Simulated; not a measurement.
# K3Ti: a trial structure relaxed, part 2 of 4

Where does K3Ti go from the start given, Cu3Au (L1_2) type (Pm-3m, No. 221)?

DFT PBE, scalar-relativistic, plane waves, PAW. The steps go on from the part before.

## (3) Rough relaxation on the coarse mesh

input.yaml

```yaml
crystal:
  lattice:
    - [4.9548338255, 0.0, 0.0]
    - [0.0, 4.9548338255, 0.0]
    - [0.0, 0.0, 4.9548338255]
  atoms:
    - { symbol: K, position: [0.0, 0.5, 0.5] }
    - { symbol: K, position: [0.5, 0.0, 0.5] }
    - { symbol: K, position: [0.5, 0.5, 0.0] }
    - { symbol: Ti, position: [0.0, 0.0, 0.0] }
basis:
  ecutwfc: 420
kpoints:
  mp_grid: { grid: [4, 4, 4] }
hamiltonian:
  xc: pbe
scf:
  occupations: { method: gaussian, width: 0.1 }
  lower_state_search: "off"
output:
  forces: true
  stress: true
  eigenvalues: true
relax:
  adjacent_minimum: "off"
  f_tol: 0.04
  max_steps: 70
  cell: { stress_tol: 0.4 }
```

Run with:

```
> dft run input.yaml --threads 1 --pin off --max-ram 2560MiB --backend cpu --events-out ev --progress --plain --runs-dir out
```

The log of the run:

```text
Warning: RAYON_NUM_THREADS=1 ignored (pool sized by the plan → 1); use --threads N
Engine: dft, aarch64-unknown-linux-gnu
Pseudopotentials: kind: paw
Pseudopotential: K, paw, valence charge 9, recommended cutoff 420 eV (normal), K.paw
Pseudopotential: Ti, paw, valence charge 12, recommended cutoff 420 eV (normal), Ti.paw
Functional definition: PBE
  parameter kappa = 0.804
  parameter beta = 0.06672455060314922
  exchange = pbe_x(kappa = kappa, mu = beta*pi^2/3)
  correlation = pbe_c(beta = beta)
Crystal: 4 atoms, lattice volume = 121.643 Å³
Basis set: ecut = 420 eV, 2373 PW (Γ), exchange–correlation on 72×72×72 points (8 copies of the dense FFT grid, shifted against one another)
Bands: 24, of which v1, the nominal top of the filled ones, is band 20 counted from 1 (19 counted from 0)
Symmetry: 48 space group operations
Space group: Pm-3m (ITA 221), of the structure as read, at distance tolerance 5.0e-5 Å
k-points: 10 of 64
Non-local potential: K, projectors of the file, l = 0: 3, l = 1: 2, l = 2: 2
Non-local potential: Ti, projectors of the file, l = 0: 3, l = 1: 2, l = 2: 3, l = 3: 1
PAW form: soft (Blöchl's): semilocal exchange-correlation on the pseudo side does not see the compensation charge
PAW one-centre angular grid: K, 110 points (default); XC on 64 Gauss nodes
PAW one-centre angular grid: Ti, 590 points (default); XC on 64 Gauss nodes
Initial density: superposition of atomic densities (neutral atoms: chi_scale 0, normalization atom), corrected by the library's trained network
Initial wavefunctions: pseudopotential atomic-orbital guess
Functional: x = pbe(κ = 0.804, μ = 0.2195149727645171), c = pbe(β = 0.06672455060314922)
SCF iter   1: F=—  HF=-7107.344715 eV  |F-HF|=—  |Δ(HF+E_count)|=         —  Δρ=6.45e-3  dr2=5.39e-2  ethr=1.77e-3  ⟨swp⟩=5.6  Hψ=1121  notcnv=0
preconditioner: auto → Kerker (q_TF=auto, 2.257 Å⁻¹)  [metal: Δε(μ)=0.025 eV  Ē_g=11.653 eV  σ=0.100 eV  W_gap=0.14  n_scr=26 (ndim 8)  ℏωp=16.8 eV  f_vac=0.000  D(μ)=11.61/eV (n_scr^D=146)]
SCF iter   2: F=—  HF=-7107.344144 eV  |F-HF|=—  |Δ(HF+E_count)|=   5.71e-4  Δρ=4.02e-3  dr2=2.18e-2  ethr=1.38e-4  ⟨swp⟩=1.0  Hψ=320  notcnv=0
SCF iter   3: F=—  HF=-7107.343293 eV  |F-HF|=—  |Δ(HF+E_count)|=   8.51e-4  Δρ=1.01e-3  dr2=3.01e-3  ethr=5.59e-5  ⟨swp⟩=1.9  Hψ=257  notcnv=0
SCF iter   4: F=—  HF=-7107.342954 eV  |F-HF|=—  |Δ(HF+E_count)|=   3.39e-4  Δρ=3.01e-4  dr2=1.76e-4  ethr=7.71e-6  ⟨swp⟩=2.0  Hψ=262  notcnv=0
SCF iter   5: F=—  HF=-7107.342950 eV  |F-HF|=—  |Δ(HF+E_count)|=   3.76e-6  Δρ=1.03e-4  dr2=1.82e-5  ethr=4.51e-7  ⟨swp⟩=1.8  Hψ=264  notcnv=0
SCF iter   6: F=—  HF=-7107.342936 eV  |F-HF|=—  |Δ(HF+E_count)|=   1.44e-5  Δρ=1.75e-5  dr2=4.57e-7  ethr=4.66e-8  ⟨swp⟩=2.0  Hψ=261  notcnv=0
SCF iter   7: F=-7107.342936 eV  HF=-7107.342936 eV  |F-HF|=8.82e-11  |Δ(HF+E_count)|=   1.19e-7  Δρ=3.96e-6  dr2=2.08e-8  ethr=2.56e-10  ⟨swp⟩=5.2  Hψ=962  notcnv=0
SCF 1 converged in 7 iterations: F = -7107.342936 eV  dr2 = 2.08e-8
relax step   1: F+E_penalty+E_count = -7107.34293602 eV  Δ(F+E_penalty+E_count) = +0.000e0 eV  max|allowed force component| = 1.004e-28 eV/Å  Δτ_max = 0.0000 Å  P = +8.672 GPa  Ω = 121.643 Å³  (7 SCF iters, dr2 threshold 1.00e-7 eV, accepted)
Crystal: 4 atoms, lattice volume = 140.315 Å³
Basis set: ecut = 420 eV, 2777 PW (Γ), exchange–correlation on 72×72×72 points (8 copies of the dense FFT grid, shifted against one another)
Initial density: handed on by an earlier stage of this run
Initial wavefunctions: those handed on with the density
iter 1 solved again at ethr=3.09e-4 eV; its pass at ethr=3.10e-3 eV (dr2=1.21e-1 eV) is discarded
SCF iter   1: F=—  HF=-7108.125568 eV  |F-HF|=—  |Δ(HF+E_count)|=         —  Δρ=4.30e-3  dr2=1.13e-1  ethr=3.09e-4  ⟨swp⟩=1.0  Hψ=1273  notcnv=0
preconditioner: auto → Kerker (q_TF=auto, 2.204 Å⁻¹)  [metal: Δε(μ)=0.003 eV  Ē_g=11.723 eV  σ=0.100 eV  W_gap=0.02  n_scr=26 (ndim 8)  ℏωp=15.7 eV  f_vac=0.000  D(μ)=11.02/eV (n_scr^D=122)]
SCF iter   2: F=—  HF=-7108.117264 eV  |F-HF|=—  |Δ(HF+E_count)|=   8.30e-3  Δρ=2.27e-3  dr2=3.66e-2  ethr=2.91e-4  ⟨swp⟩=1.2  Hψ=242  notcnv=0
SCF iter   3: F=—  HF=-7108.111280 eV  |F-HF|=—  |Δ(HF+E_count)|=   5.98e-3  Δρ=6.62e-4  dr2=1.54e-3  ethr=9.38e-5  ⟨swp⟩=1.7  Hψ=257  notcnv=0
SCF iter   4: F=—  HF=-7108.110978 eV  |F-HF|=—  |Δ(HF+E_count)|=   3.02e-4  Δρ=2.14e-4  dr2=1.43e-4  ethr=3.96e-6  ⟨swp⟩=2.2  Hψ=323  notcnv=0
SCF iter   5: F=—  HF=-7108.110943 eV  |F-HF|=—  |Δ(HF+E_count)|=   3.55e-5  Δρ=3.27e-5  dr2=2.07e-6  ethr=3.67e-7  ⟨swp⟩=2.0  Hψ=258  notcnv=0
SCF iter   6: F=-7108.110944 eV  HF=-7108.110944 eV  |F-HF|=1.39e-8  |Δ(HF+E_count)|=   9.33e-7  Δρ=7.71e-6  dr2=1.56e-7  ethr=1.03e-9  ⟨swp⟩=6.7  Hψ=1050  notcnv=0
SCF 2 converged in 6 iterations: F = -7108.110944 eV  dr2 = 1.56e-7
relax step   2: F+E_penalty+E_count = -7108.11094393 eV  Δ(F+E_penalty+E_count) = -7.680e-1 eV  max|allowed force component| = 3.911e-30 eV/Å  Δτ_max = 0.0000 Å  P = +4.818 GPa  Ω = 140.315 Å³  energy of the carried Pulay correction = -5.603e-4 eV  (6 SCF iters, dr2 threshold 4.00e-7 eV, accepted)
Crystal: 4 atoms, lattice volume = 160.805 Å³
Basis set: ecut = 420 eV, 3119 PW (Γ), exchange–correlation on 72×72×72 points (8 copies of the dense FFT grid, shifted against one another)
iter 1 solved again at ethr=6.62e-5 eV; its pass at ethr=3.10e-3 eV (dr2=2.58e-2 eV) is discarded
SCF iter   1: F=—  HF=-7108.548240 eV  |F-HF|=—  |Δ(HF+E_count)|=         —  Δρ=2.87e-3  dr2=2.86e-2  ethr=6.62e-5  ⟨swp⟩=1.8  Hψ=1296  notcnv=0
preconditioner: auto → Kerker (q_TF=auto, 2.155 Å⁻¹)  [metal: Δε(μ)=0.074 eV  Ē_g=1.218 eV  σ=0.100 eV  W_gap=0.37  n_scr=26 (ndim 8)  ℏωp=7.7 eV  f_vac=0.000  D(μ)=12.56/eV (n_scr^D=146)]
SCF iter   2: F=—  HF=-7108.544939 eV  |F-HF|=—  |Δ(HF+E_count)|=   3.30e-3  Δρ=1.72e-3  dr2=1.46e-2  ethr=6.62e-5  ⟨swp⟩=1.1  Hψ=241  notcnv=0
SCF iter   3: F=—  HF=-7108.541490 eV  |F-HF|=—  |Δ(HF+E_count)|=   3.45e-3  Δρ=4.17e-4  dr2=1.13e-3  ethr=3.75e-5  ⟨swp⟩=2.0  Hψ=271  notcnv=0
SCF iter   4: F=—  HF=-7108.541274 eV  |F-HF|=—  |Δ(HF+E_count)|=   2.17e-4  Δρ=1.24e-4  dr2=4.06e-5  ethr=2.89e-6  ⟨swp⟩=2.1  Hψ=297  notcnv=0
SCF iter   5: F=—  HF=-7108.541256 eV  |F-HF|=—  |Δ(HF+E_count)|=   1.75e-5  Δρ=4.86e-5  dr2=6.61e-6  ethr=1.04e-7  ⟨swp⟩=2.0  Hψ=342  notcnv=0
SCF iter   6: F=-7108.541257 eV  HF=-7108.541257 eV  |F-HF|=2.45e-7  |Δ(HF+E_count)|=   6.14e-7  Δρ=1.14e-5  dr2=3.82e-7  ethr=1.03e-9  ⟨swp⟩=4.6  Hψ=1135  notcnv=0
SCF 3 converged in 6 iterations: F = -7108.541257 eV  dr2 = 3.82e-7
relax step   3: F+E_penalty+E_count = -7108.54125671 eV  Δ(F+E_penalty+E_count) = -4.303e-1 eV  max|allowed force component| = 8.661e-29 eV/Å  Δτ_max = 0.0000 Å  P = +2.119 GPa  Ω = 160.805 Å³  energy of the carried Pulay correction = -1.091e-3 eV  (6 SCF iters, dr2 threshold 4.00e-7 eV, accepted)
Crystal: 4 atoms, lattice volume = 181.559 Å³
Basis set: ecut = 420 eV, 3575 PW (Γ), exchange–correlation on 72×72×72 points (8 copies of the dense FFT grid, shifted against one another)
iter 1 solved again at ethr=1.70e-4 eV; its pass at ethr=3.10e-3 eV (dr2=6.64e-2 eV) is discarded
SCF iter   1: F=—  HF=-7108.693095 eV  |F-HF|=—  |Δ(HF+E_count)|=         —  Δρ=4.81e-3  dr2=7.50e-2  ethr=1.70e-4  ⟨swp⟩=1.0  Hψ=1265  notcnv=0
preconditioner: auto → Kerker (q_TF=auto, 2.111 Å⁻¹)  [metal: Δε(μ)=0.064 eV  Ē_g=1.128 eV  σ=0.100 eV  W_gap=0.34  n_scr=26 (ndim 8)  ℏωp=7.3 eV  f_vac=0.000  D(μ)=14.68/eV (n_scr^D=170)]
SCF iter   2: F=—  HF=-7108.688769 eV  |F-HF|=—  |Δ(HF+E_count)|=   4.33e-3  Δρ=2.21e-3  dr2=1.68e-2  ethr=1.70e-4  ⟨swp⟩=1.6  Hψ=250  notcnv=0
SCF iter   3: F=—  HF=-7108.686930 eV  |F-HF|=—  |Δ(HF+E_count)|=   1.84e-3  Δρ=4.39e-4  dr2=1.57e-3  ethr=4.31e-5  ⟨swp⟩=2.0  Hψ=258  notcnv=0
SCF iter   4: F=—  HF=-7108.686650 eV  |F-HF|=—  |Δ(HF+E_count)|=   2.80e-4  Δρ=6.77e-5  dr2=2.14e-5  ethr=4.04e-6  ⟨swp⟩=2.0  Hψ=271  notcnv=0
SCF iter   5: F=—  HF=-7108.686956 eV  |F-HF|=—  |Δ(HF+E_count)|=   3.06e-4  Δρ=4.43e-5  dr2=5.36e-6  ethr=5.48e-8  ⟨swp⟩=2.7  Hψ=435  notcnv=0
SCF iter   6: F=-7108.686957 eV  HF=-7108.686957 eV  |F-HF|=5.29e-8  |Δ(HF+E_count)|=   6.06e-7  Δρ=1.22e-5  dr2=1.58e-7  ethr=1.03e-9  ⟨swp⟩=3.8  Hψ=1015  notcnv=0
SCF 4 converged in 6 iterations: F = -7108.686957 eV  dr2 = 1.58e-7
relax step   4: F+E_penalty+E_count = -7108.68695697 eV  Δ(F+E_penalty+E_count) = -1.457e-1 eV  max|allowed force component| = 5.226e-30 eV/Å  Δτ_max = 0.0000 Å  P = +0.222 GPa  Ω = 181.559 Å³  energy of the carried Pulay correction = -1.556e-3 eV  (6 SCF iters, dr2 threshold 4.00e-7 eV, accepted)
Basis set: ecut = 420 eV, 3575 PW (Γ), exchange–correlation on 80×80×80 points (8 copies of the dense FFT grid, shifted against one another)
Initial wavefunctions: pseudopotential atomic-orbital guess (no wavefunctions were taken with the density)
iter 1 solved again at ethr=1.31e-5 eV; its pass at ethr=3.10e-3 eV (dr2=5.13e-3 eV) is discarded
SCF iter   1: F=—  HF=-7108.737609 eV  |F-HF|=—  |Δ(HF+E_count)|=         —  Δρ=1.02e-3  dr2=1.21e-3  ethr=1.31e-5  ⟨swp⟩=2.1  Hψ=1477  notcnv=0
preconditioner: auto → Kerker (q_TF=auto, 2.111 Å⁻¹)  [metal: Δε(μ)=0.061 eV  Ē_g=1.154 eV  σ=0.100 eV  W_gap=0.32  n_scr=26 (ndim 8)  ℏωp=7.3 eV  f_vac=0.000  D(μ)=14.02/eV (n_scr^D=170)]
SCF iter   2: F=—  HF=-7108.738369 eV  |F-HF|=—  |Δ(HF+E_count)|=   7.60e-4  Δρ=3.68e-4  dr2=3.36e-5  ethr=3.11e-6  ⟨swp⟩=2.0  Hψ=436  notcnv=0
SCF iter   3: F=—  HF=-7108.738713 eV  |F-HF|=—  |Δ(HF+E_count)|=   3.45e-4  Δρ=8.84e-5  dr2=9.01e-6  ethr=8.60e-8  ⟨swp⟩=2.0  Hψ=462  notcnv=0
SCF iter   4: F=—  HF=-7108.738695 eV  |F-HF|=—  |Δ(HF+E_count)|=   1.76e-5  Δρ=1.69e-5  dr2=9.56e-7  ethr=2.31e-8  ⟨swp⟩=2.0  Hψ=276  notcnv=0
SCF iter   5: F=—  HF=-7108.738693 eV  |F-HF|=—  |Δ(HF+E_count)|=   2.32e-6  Δρ=5.27e-6  dr2=7.78e-8  ethr=2.45e-9  ⟨swp⟩=1.7  Hψ=256  notcnv=0
SCF iter   6: F=—  HF=-7108.738693 eV  |F-HF|=—  |Δ(HF+E_count)|=   8.50e-9  Δρ=1.48e-6  dr2=7.08e-9  ethr=1.99e-10  ⟨swp⟩=2.0  Hψ=277  notcnv=0
SCF iter   7: F=-7108.738693 eV  HF=-7108.738693 eV  |F-HF|=2.26e-10  |Δ(HF+E_count)|=  4.36e-10  Δρ=3.98e-7  dr2=4.99e-10  ethr=6.56e-12  ⟨swp⟩=3.9  Hψ=713  notcnv=0
SCF 5 converged in 7 iterations: F = -7108.738693 eV  dr2 = 4.99e-10
relax step   5: F+E_penalty+E_count = -7108.73869314 eV  Δ(F+E_penalty+E_count) = -5.174e-2 eV  max|allowed force component| = 9.779e-30 eV/Å  Δτ_max = 0.0000 Å  P = +0.756 GPa  Ω = 181.559 Å³  stress off target by 7.56e-1 GPa  SCF on the basis re-selected at this cell (its energy is not comparable with the rows above)  (7 SCF iters)
basis re-selected at this cell: Δ(F+E_penalty+E_count) = -5.174e-2 eV, ΔP = +0.534 GPa vs the last step (what re-selecting the basis moved, of the pressure what is left beyond the Pulay correction that the steps carried, after the strain that the cell walked since its last selection, with what the two solves' SCF thresholds leave and, on support functions, any second-order correction that the steps lacked; it is no measure of the basis error at this ecutwfc). The dense FFT grid was sized anew with the basis: this SCF ran on 40×40×40 points, the steps before it on 36×36×36, so part of this shift can come from that change (see relax.cell in the input reference). This SCF's stress stands 7.56e-1 GPa from its target on what of the cell is left free (relax.cell.stress_tol is 4.00e-1 GPa) and its largest allowed force component is 9.78e-30 eV/Å (relax.f_tol is 4.00e-2 eV/Å): not within both, so this SCF does not close the relaxation
Crystal: 4 atoms, lattice volume = 191.149 Å³
Basis set: ecut = 420 eV, 3743 PW (Γ), exchange–correlation on 80×80×80 points (8 copies of the dense FFT grid, shifted against one another)
iter 1 solved again at ethr=7.57e-5 eV; its pass at ethr=3.10e-3 eV (dr2=2.95e-2 eV) is discarded
SCF iter   1: F=—  HF=-7108.771226 eV  |F-HF|=—  |Δ(HF+E_count)|=         —  Δρ=2.91e-3  dr2=3.14e-2  ethr=7.57e-5  ⟨swp⟩=1.0  Hψ=1214  notcnv=0
preconditioner: auto → Kerker (q_TF=auto, 2.093 Å⁻¹)  [metal: Δε(μ)=0.059 eV  Ē_g=1.108 eV  σ=0.100 eV  W_gap=0.32  n_scr=26 (ndim 8)  ℏωp=7.1 eV  f_vac=0.000  D(μ)=15.26/eV (n_scr^D=178)]
SCF iter   2: F=—  HF=-7108.769630 eV  |F-HF|=—  |Δ(HF+E_count)|=   1.60e-3  Δρ=1.21e-3  dr2=5.60e-3  ethr=7.57e-5  ⟨swp⟩=1.5  Hψ=248  notcnv=0
SCF iter   3: F=—  HF=-7108.769260 eV  |F-HF|=—  |Δ(HF+E_count)|=   3.70e-4  Δρ=1.81e-4  dr2=2.33e-4  ethr=1.44e-5  ⟨swp⟩=2.0  Hψ=258  notcnv=0
SCF iter   4: F=—  HF=-7108.769178 eV  |F-HF|=—  |Δ(HF+E_count)|=   8.11e-5  Δρ=4.10e-5  dr2=1.06e-5  ethr=5.98e-7  ⟨swp⟩=1.9  Hψ=262  notcnv=0
iter 5 did not close the SCF: its close was put off for the readings that it lacked (scf_convergence_deferred on its scf_iter line)
SCF iter   5: F=-7108.769178 eV  HF=-7108.769178 eV  |F-HF|=1.20e-7  |Δ(HF+E_count)|=   3.55e-7  Δρ=1.28e-5  dr2=1.25e-7  ethr=2.72e-8  ⟨swp⟩=2.3  Hψ=351  notcnv=0
SCF iter   6: F=-7108.769178 eV  HF=-7108.769178 eV  |F-HF|=1.27e-8  |Δ(HF+E_count)|=   2.02e-7  Δρ=5.30e-6  dr2=2.35e-8  ethr=3.20e-10  ⟨swp⟩=2.3  Hψ=865  notcnv=0
SCF 6 converged in 6 iterations: F = -7108.769178 eV  dr2 = 2.35e-8
relax step   6: F+E_penalty+E_count = -7108.76917828 eV  Δ(F+E_penalty+E_count) = -3.049e-2 eV  max|allowed force component| = 1.456e-29 eV/Å  Δτ_max = 0.0000 Å  P = +0.289 GPa  Ω = 191.149 Å³  energy of the carried Pulay correction = -2.254e-4 eV  (6 SCF iters, dr2 threshold 4.00e-7 eV, accepted)
iter 1 solved again at ethr=4.13e-6 eV; its pass at ethr=3.10e-3 eV (dr2=1.61e-3 eV) is discarded
SCF iter   1: F=—  HF=-7108.769053 eV  |F-HF|=—  |Δ(HF+E_count)|=         —  Δρ=9.32e-5  dr2=7.80e-7  ethr=4.13e-6  ⟨swp⟩=2.6  Hψ=1520  notcnv=0
eigensolver tolerance schedule: the retry pair's looser diagonalisation over-reported the residual by 2062.80 of it (diagonalisation noise at an unbounded share of the residual, at the tolerance the schedule requests for it); recorded, not acted on — ethr = c·dr2/N_el stays at c = 1.0e-1
preconditioner: auto → Kerker (q_TF=auto, 2.093 Å⁻¹)  [metal: Δε(μ)=0.057 eV  Ē_g=1.126 eV  σ=0.100 eV  W_gap=0.30  n_scr=26 (ndim 8)  ℏωp=7.1 eV  f_vac=0.000  D(μ)=14.75/eV (n_scr^D=170)]
SCF iter   2: F=—  HF=-7108.769230 eV  |F-HF|=—  |Δ(HF+E_count)|=   1.78e-4  Δρ=4.70e-5  dr2=2.09e-7  ethr=2.00e-9  ⟨swp⟩=2.4  Hψ=452  notcnv=0
SCF iter   3: F=—  HF=-7108.769298 eV  |F-HF|=—  |Δ(HF+E_count)|=   6.75e-5  Δρ=1.66e-5  dr2=1.14e-7  ethr=5.36e-10  ⟨swp⟩=2.0  Hψ=268  notcnv=0
SCF iter   4: F=—  HF=-7108.769307 eV  |F-HF|=—  |Δ(HF+E_count)|=   8.66e-6  Δρ=1.61e-6  dr2=6.41e-9  ethr=2.94e-10  ⟨swp⟩=2.0  Hψ=276  notcnv=0
iter 5 did not close the SCF: its close was put off for the readings that it lacked (scf_convergence_deferred on its scf_iter line)
SCF iter   5: F=-7108.769307 eV  HF=-7108.769307 eV  |F-HF|=1.03e-9  |Δ(HF+E_count)|=   6.92e-9  Δρ=7.55e-7  dr2=2.06e-9  ethr=1.64e-11  ⟨swp⟩=2.0  Hψ=281  notcnv=0
SCF iter   6: F=-7108.769307 eV  HF=-7108.769307 eV  |F-HF|=1.44e-10  |Δ(HF+E_count)|=  2.81e-10  Δρ=2.12e-7  dr2=1.97e-10  ethr=5.27e-12  ⟨swp⟩=2.2  Hψ=746  notcnv=0
SCF 7 converged in 6 iterations: F = -7108.769307 eV  dr2 = 1.97e-10
relax step   7: F+E_penalty+E_count = -7108.76930664 eV  Δ(F+E_penalty+E_count) = -1.284e-4 eV  max|allowed force component| = 6.574e-30 eV/Å  Δτ_max = 0.0000 Å  P = +0.286 GPa  Ω = 191.149 Å³  stress off target by 2.86e-1 GPa  SCF on the basis re-selected at this cell (its energy is not comparable with the rows above)  (6 SCF iters)
basis re-selected at this cell: Δ(F+E_penalty+E_count) = -1.284e-4 eV, ΔP = -0.003 GPa vs the last step (what re-selecting the basis moved, of the pressure what is left beyond the Pulay correction that the steps carried, after the strain that the cell walked since its last selection, with what the two solves' SCF thresholds leave and, on support functions, any second-order correction that the steps lacked; it is no measure of the basis error at this ecutwfc). This SCF's stress stands 2.86e-1 GPa from its target on what of the cell is left free (relax.cell.stress_tol is 4.00e-1 GPa) and its largest allowed force component is 6.57e-30 eV/Å (relax.f_tol is 4.00e-2 eV/Å): within both
SCF converged after 6 iterations
Free energy (F): -7108.769307 eV
Harris-Foulkes:  -7108.769307 eV  (|F-HF|=1.44e-10)
Internal energy: -7108.695577 eV  (E = F + TS)
E sigma→0 (E₀):  -7108.732442 eV
Entropy (-TS):   -0.073730 eV (-18.433 meV/atom)
Fermi energy:    3.531847 eV
--- Per-component energies (eV) ---
  E_band       = -646.385660
  E_kinetic    = 1025.997055
  E_local      = -3339.159732  (includes V_loc(G=0)·N_el)
  E_nonlocal   = 52.308742
  E_hartree    = 1240.508692
  E_xc         = -495.602318
  E_vxc        = -606.778087  (∫ρ·V_xc dr)
  E_paw        = -3394.711928  (= ΣΔE_a)
  E_vpaw       = -259.770616  (= ΣTr[D̂ρ^β])
  E_aug_tail   = 0.000118  (compensation charges beyond the density's cutoff)
  E_ewald      = -2198.036205
  E_smearing   = -0.073730  (= −TS)
  E_closure    = -0.000000  (closes the sum)
  Σ components = -7108.769307   (vs F -7108.769307, Δ=0.00e0)
--- Forces (eV/Å), atoms counted from 1 ---
  atom   1  K      0.00000000     0.00000000     0.00000000
  atom   2  K      0.00000000    -0.00000000     0.00000000
  atom   3  K      0.00000000    -0.00000000     0.00000000
  atom   4  Ti    -0.00000000     0.00000000     0.00000000
  max |Σ_I F_I| component: 3.16e-30 eV/Å
--- Stress (GPa, compression-positive) ---
        0.285575      -0.000000       0.000000
       -0.000000       0.285575      -0.000000
        0.000000      -0.000000       0.285575
  P = ⅓ Tr σ = 0.2856 GPa (2.856 kbar)
--- Band table (eV; the first three rows and the last of 10) ---
  k-point 0: bands = ["-54.2137", "-30.4825", "-30.4825", "-30.4825", "-27.9856", "-27.9591", "-27.9591", "-11.5978", "-11.5978", "-11.5978", "-11.4259", "-11.4259", "-11.4259", "-11.3989", "-11.3989", "-11.3989", "0.5663", "3.2755", "3.2755", "3.6582", "3.6582", "3.6582", "3.9759", "5.3065"]
  k-point 1: bands = ["-54.2137", "-30.4826", "-30.4825", "-30.4825", "-27.9822", "-27.9624", "-27.9591", "-11.5852", "-11.5852", "-11.5767", "-11.4322", "-11.4322", "-11.4280", "-11.4264", "-11.4056", "-11.4056", "0.8797", "3.0738", "3.3527", "3.6606", "3.6606", "3.6802", "3.7612", "4.8477"]
  k-point 2: bands = ["-54.2137", "-30.4826", "-30.4825", "-30.4825", "-27.9767", "-27.9679", "-27.9590", "-11.5702", "-11.5702", "-11.5426", "-11.4669", "-11.4434", "-11.4434", "-11.4301", "-11.4097", "-11.4097", "1.4866", "2.2627", "3.4311", "3.6633", "3.6633", "3.7026", "3.7884", "4.9360"]
  k-point 9: bands = ["-54.2137", "-30.4826", "-30.4826", "-30.4826", "-27.9678", "-27.9678", "-27.9678", "-11.7044", "-11.5281", "-11.5281", "-11.5281", "-11.4580", "-11.4580", "-11.3648", "-11.3648", "-11.3648", "2.4332", "3.2736", "3.2736", "3.2736", "3.8234", "3.8234", "4.1701", "4.1701"]
--- Relaxed structure (5 steps of the walk, 5 accepted, 2 SCFs on fresh bases) ---
  F+E_penalty+E_count = -7108.76930664 eV   max|allowed force component| = 6.574e-30 eV/Å   (the final SCF, on the basis selected at the relaxed cell)
  cell:  # Å, volume = 191.1490 Å³
    - [5.7604627875679215, -9.328723168125672e-34, 5.6493945035358916e-33]
    - [1.1214529572004843e-33, 5.760462787567923, -3.851859888774472e-34]
    - [5.6493945035358916e-33, -2.5679065925163143e-34, 5.7604627875679215]
  atoms:
    - { symbol: K, position: [-2.461748818243128e-34, 0.5, 0.5] }
    - { symbol: K, position: [0.5, 3.725014659161581e-35, 0.5] }
    - { symbol: K, position: [0.5, 0.5, -2.5913145455070667e-35] }
    - { symbol: Ti, position: [2.07305163642382e-34, -1.6357673068509007e-34, 2.591314545517806e-35] }
```

Run time: 20 s. Hardware: 1 thread of Arm Neoverse V1, shared host; peak memory 0.39 GiB.

The steps of the relaxation:

| step | energy from step 1 (eV/cell) | largest force component (eV/Å) | pressure (GPa) | volume (Å³) |
| --- | --- | --- | --- | --- |
| 1 | 0.0000 | 0.0000 | 8.67 | 121.64 |
| 2 | -0.7680 | 0.0000 | 4.82 | 140.31 |
| 3 | -1.1983 | 0.0000 | 2.12 | 160.81 |
| 4 | -1.3440 | 0.0000 | 0.22 | 181.56 |
| 5 | -1.3958 | 0.0000 | 0.76 | 181.56 |
| 6 | -1.4262 | 0.0000 | 0.29 | 191.15 |
| 7 | -1.4264 | 0.0000 | 0.29 | 191.15 |

Step 1 is the start. Steps 5, 7 each repeat the geometry before them on a plane-wave basis chosen anew, so the energy can jump there without any move.

|  | before | after | change |
| --- | --- | --- | --- |
| a (Å) | 4.955 | 5.760 | +16.3 % |
| b (Å) | 4.955 | 5.760 | +16.3 % |
| c (Å) | 4.955 | 5.760 | +16.3 % |
| volume (Å³/atom) | 30.41 | 47.79 | +57.1 % |
| shortest distance (Å) | 3.504 | 4.073 | +16.3 % |
| space group (0.01 Å) | Pm-3m | Pm-3m | same |

Forces and stress were held to the start's 48 operations: a distortion of lower symmetry was not tested.

[end of part 2 of 4]
